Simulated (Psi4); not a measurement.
# UMP2/def2-QZVPD (density fitting, core potential, density fitting for correlation, sweep point 6) run of CHClI (SMILES Cl[CH]I)

Aim: the energy change on altering one bond length of CHClI at UMP2/def2-QZVPD (density fitting, core potential, density fitting for correlation, sweep point 6), from 2 runs. 

Program for the calculation: Psi4 1.11.

### Step 1. The system as given

CHClI: 4 atoms, total charge 0, spin state doublet. SMILES: `Cl[CH]I`. Geometry: relaxed at PBE0-D4/def2-TZVP.

Bond lengths: Cl1–C2 1.686 Å, C2–I3 2.044 Å, C2–H4 1.081 Å. Angles: Cl1–C2–I3 121.3°, Cl1–C2–H4 117.2°, I3–C2–H4 117.7°.

### Step 2. A single-point energy at UMP2/def2-QZVPD (density fitting, core potential, density fitting for correlation, sweep point 6)

File chcli.inp:

```
memory 1.6 GB

molecule mol {
  0 2
  Cl    -1.529900     0.107400    -0.630600
  C      0.011600     0.214700     0.044300
  I      0.942400    -1.424700     0.835400
  H      0.631300     1.042400    -0.269500
  symmetry c1
}

set globals {
  basis def2-QZVPD
  reference uhf
  puream true
  scf_type df
  num_frozen_docc 10
  maxiter 150
}

energy("mp2")
print_variables()
```

The run is started by

```console
psi4 -n 1 chcli.inp chcli.out
```

chcli.out:

```text
Psi4 1.11 release

   => Loading Basis Set <=

    Name: DEF2-QZVPD
    Role: ORBITAL
    Keyword: BASIS

    !!!  WARNING: ECP capability is in beta. Please check occupations closely.  !!!

         ---------------------------------------------------------
                                   SCF
                              UHF Reference
                        1 Threads,   1525 MiB Core
         ---------------------------------------------------------

  ==> Geometry <==

    Molecular point group: c1
    Full point group: C1

    Geometry (in Angstrom), charge = 0, multiplicity = 2:

[... 104 lines left out ...]
   @DF-UHF iter   5:  -794.59627654261624   -2.09868e-03   8.28580e-05 DIIS
[... 6 lines left out ...]
   @DF-UHF iter  12:  -794.59744113931788   -2.68829e-07   4.09083e-07 DIIS
[... 9 lines left out ...]
   @Spin Contamination Metric:   2.865622921E-02
[... 53 lines left out ...]
    Nuclear Repulsion Energy =            151.4612338483121050
[... 63 lines left out ...]
	 Reference Energy          =    -794.5974411785686016 [Eh]
[... 11 lines left out ...]
	 SCS Opposite-Spin Energy  =      -0.8341823166019537 [Eh]
[... 32 lines left out ...]
  "SCS-MP2 TOTAL ENERGY"                 =>    -795.542443223464
[... 2 lines left out ...]
  Array Variable Map:
  ----------------------------------------------------------------------------
  "CURRENT DIPOLE"                       =>       0.285611728144 ... -0.043796275767 1 by 3
  "SCF DIPOLE"                           =>       0.285611728144 ... -0.043796275767 1 by 3
  "SCF TOTAL ENERGIES"                   =>    -791.787875806970 ... -794.597441178569 1 by 18

    Psi4 run time: 0:00:09.48
```

Wall time 11 s (1 thread of AMD EPYC 9R45 (Zen 5), shared host); peak memory 0.61 GiB.

### Step 3. The distorted shape, same level

File job.dat:

```
memory 1600 MB

molecule system {
  0 2
  Cl    -1.838178     0.085942    -0.765570
  C      0.011600     0.214700     0.044300
  I      0.942400    -1.424700     0.835400
  H      0.631300     1.042400    -0.269500
  symmetry c1
}

set reference uhf
set puream true
set scf_type df
set num_frozen_docc 10
set maxiter 150

e_tot, wfn = energy("mp2/def2-QZVPD", return_wfn=True)
print_variables()
```

The run is started by

```console
psi4 -n 1 job.dat job.out
```

job.out:

```text
Psi4 1.11 release

   => Loading Basis Set <=

    Name: DEF2-QZVPD
    Role: ORBITAL
    Keyword: BASIS

    !!!  WARNING: ECP capability is in beta. Please check occupations closely.  !!!

         ---------------------------------------------------------
                                   SCF
                              UHF Reference
                        1 Threads,   1525 MiB Core
         ---------------------------------------------------------

  ==> Geometry <==

    Molecular point group: c1
    Full point group: C1

    Geometry (in Angstrom), charge = 0, multiplicity = 2:

[... 103 lines left out ...]
   @DF-UHF iter   4:  -794.56207092096975   -7.38983e-03   1.33294e-04 DIIS/ADIIS
[... 7 lines left out ...]
   @DF-UHF iter  12:  -794.56652340188987   -1.45246e-05   3.17718e-06 DIIS
[... 7 lines left out ...]
   @DF-UHF iter  20:  -794.56652940582296   -3.51747e-10   1.95380e-08 DIIS
[... 10 lines left out ...]
   @S   Observed:                5.000000000E-01
[... 77 lines left out ...]
 Dipole Y            :        -31.9758335           32.0770632            0.1012297
[... 46 lines left out ...]
	 SCS Same-Spin Energy      =      -0.1099456283097870 [Eh]
[... 33 lines left out ...]
  "SCS-MP2 TOTAL ENERGY"                 =>    -795.509276782061
[... 2 lines left out ...]
  Array Variable Map:
  ----------------------------------------------------------------------------
  "CURRENT DIPOLE"                       =>       0.734319035136 ... 0.186570716018 1 by 3
  "SCF DIPOLE"                           =>       0.734319035136 ... 0.186570716018 1 by 3
  "SCF TOTAL ENERGIES"                   =>    -791.383503283751 ... -794.566529405935 1 by 23

    Psi4 run time: 0:00:10.30
```

It took 11 s on 1 thread of AMD EPYC 9R45 (Zen 5), shared host; peak memory 0.61 GiB.

### Step 4. Summary of results

At UMP2/def2-QZVPD (density fitting, core potential, density fitting for correlation, sweep point 6), 10 core orbitals frozen:

| quantity | value |
| --- | --- |
| first shape: total energy | -795.62505 Eh |
| first shape: HOMO energy (Hartree–Fock orbitals) (highest over α and β) | -9.31 eV |
| first shape: LUMO energy (Hartree–Fock orbitals) (lowest over α and β) | 0.90 eV |
| first shape: correlation energy (10 core orbitals frozen) | -1027.6 mEh |
| first shape: ⟨S²⟩ | 0.779 |
| distorted shape: total energy | -795.59037 Eh |
| distorted shape: HOMO energy (Hartree–Fock orbitals) (highest over α and β) | -9.89 eV |
| distorted shape: LUMO energy (Hartree–Fock orbitals) (lowest over α and β) | 0.55 eV |
| distorted shape: correlation energy (10 core orbitals frozen) | -1023.8 mEh |
| distorted shape: ⟨S²⟩ | 0.808 |
| energy change with the Cl1–C2 bond stretched from 1.686 to 2.023 Å | 0.944 eV |

**Reading.** With the Cl1–C2 bond stretched from 1.686 to 2.023 Å the energy rises by 0.94 eV (91.1 kJ/mol). The first shape isn't relaxed at this level, so the change isn't measured from a minimum.
